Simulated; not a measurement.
# ScAs5: one candidate of a structure search, part 4 of 4

Aim: relax a trial structure of ScAs5 and see where it ends.

DFT PBE, scalar-relativistic, plane waves, PAW. Earlier steps stand in the parts before.

### 6 Variant: ecutwfc 350 eV, occupations.method tetrahedron, width left out

input.yaml reads:

```yaml
crystal:
  lattice:
    - [4.006882562, 2.3133747258, 2.7025377969]
    - [-4.006882562, 2.3133747258, 2.7025377969]
    - [0.0, -4.6267494515, 2.702537797]
  atoms:
    - { symbol: Sc, position: [0.5, 0.5, 0.5] }
    - { symbol: As, position: [0.15513445, 0.15513445, 0.15513445] }
    - { symbol: As, position: [0.84486555, 0.84486555, 0.84486555] }
    - { symbol: As, position: [0.5, 0.0, 0.5] }
    - { symbol: As, position: [0.5, 0.5, 0.0] }
    - { symbol: As, position: [0.0, 0.5, 0.5] }
basis:
  ecutwfc: "350 eV"
kpoints:
  mp_grid: { grid: [6, 6, 6] }
hamiltonian:
  xc: pbe
scf:
  occupations: { method: tetrahedron }
output:
  forces: true
  eigenvalues: true
  stress: true
```

Launch:

```console
> dft run input.yaml --threads 1 --pin off --max-ram 2560MiB --backend cpu --events-out ev --progress --plain --runs-dir out
```

The program printed, cut to the lines that bear on the results:

```text
Warning: output.forces, output.stress, relax.cell or npt_langevin: where a Kohn–Sham band that disperses or a degenerate level is filled in part under the method tetrahedron, the forces or the stress that this run publishes need not agree with its energy (scf.occupations.method in the [...]
Warning: basis.ecutwfc = 350 eV is below the records' recommended 420 eV, and the density's cutoff is lower with it unless basis.ecutrho_ratio is high enough to keep the records' density cutoff: compare with a run at a higher cutoff
Warning: RAYON_NUM_THREADS=1 ignored (pool sized by the plan → 1); use --threads N
[...]
Pseudopotentials: kind: paw
[...]
Free energy (F): -26415.797226 eV
[...]
E sigma→0 (E₀):  -26415.797226 eV
Entropy (-TS):   -0.001511 eV (-0.252 meV/atom)
Fermi energy:    7.990953 eV
[...]
--- Forces (eV/Å), atoms counted from 1 ---
  atom   1  Sc     0.00000000     0.00000000     0.00000000
  atom   2  As     0.00000000     0.00000000     0.03575737
  atom   3  As     0.00000000    -0.00000000    -0.03575737
  atom   4  As     0.00000000     0.00000000     0.00000000
  atom   5  As    -0.00000000    -0.00000000    -0.00000000
  atom   6  As     0.00000000    -0.00000000    -0.00000000
[...]
--- Stress (GPa, compression-positive) ---
       -0.087770       0.000000       0.000000
        0.000000      -0.087770       0.000000
       -0.000000       0.000000       0.010188
  P = ⅓ Tr σ = -0.0551 GPa (-0.551 kbar)
--- Band table (eV; the first three rows and the last of 32) ---
[...]
```

Run time: 14 s. Hardware: 1 thread of Arm Neoverse V1, shared host; peak memory 0.43 GiB.

| run | ending | energy change | pressure (GPa) | gap (eV) | force (eV/Å) | cycles | time |
| --- | --- | --- | --- | --- | --- | --- | --- |
| step 5 | converged | 0 | 0.0 | 0.00 | 0.00 | - | 2 min |
| variant | converged | +2.3 meV/atom (σ→0) | -0.1 | 0.00 | 0.04 | 9 | 14 s |

Changing the cutoff and smearing moves the energy by +2.3 meV/atom (σ→0 values), and the largest force goes from 0.00 to 0.04 eV/Å. More than one kind of setting changed, and this run alone doesn't tell their shares apart. The log warns that the cutoff is under what these potentials recommend, so the shift holds truncation error.

### 7 Summary of results

This closing draws on all 4 parts. Changes of volume or cell count from the first structure of part 1.

| quantity | value |
| --- | --- |
| symmetry at the end (tolerance 0.05 Å) | space group R-3m (No. 166) |
| conventional cell | a = 8.014 Å, b = 8.014 Å, c = 8.108 Å, α = 90.00°, β = 90.00°, γ = 120.00° |
| volume | 25.05 Å³/atom |
| energy over the elements | +0.11 eV/atom |
| gap on the mesh | none (metal) |

In words: The space group R-3m (No. 166) is kept, and the volume per atom grows by 2.7 % from the first guess. The formation energy is positive, so the separate elements lie lower. No finished test with a distortion of lower symmetry is shown, so the end may be a saddle point. Other magnetic orders were not searched.
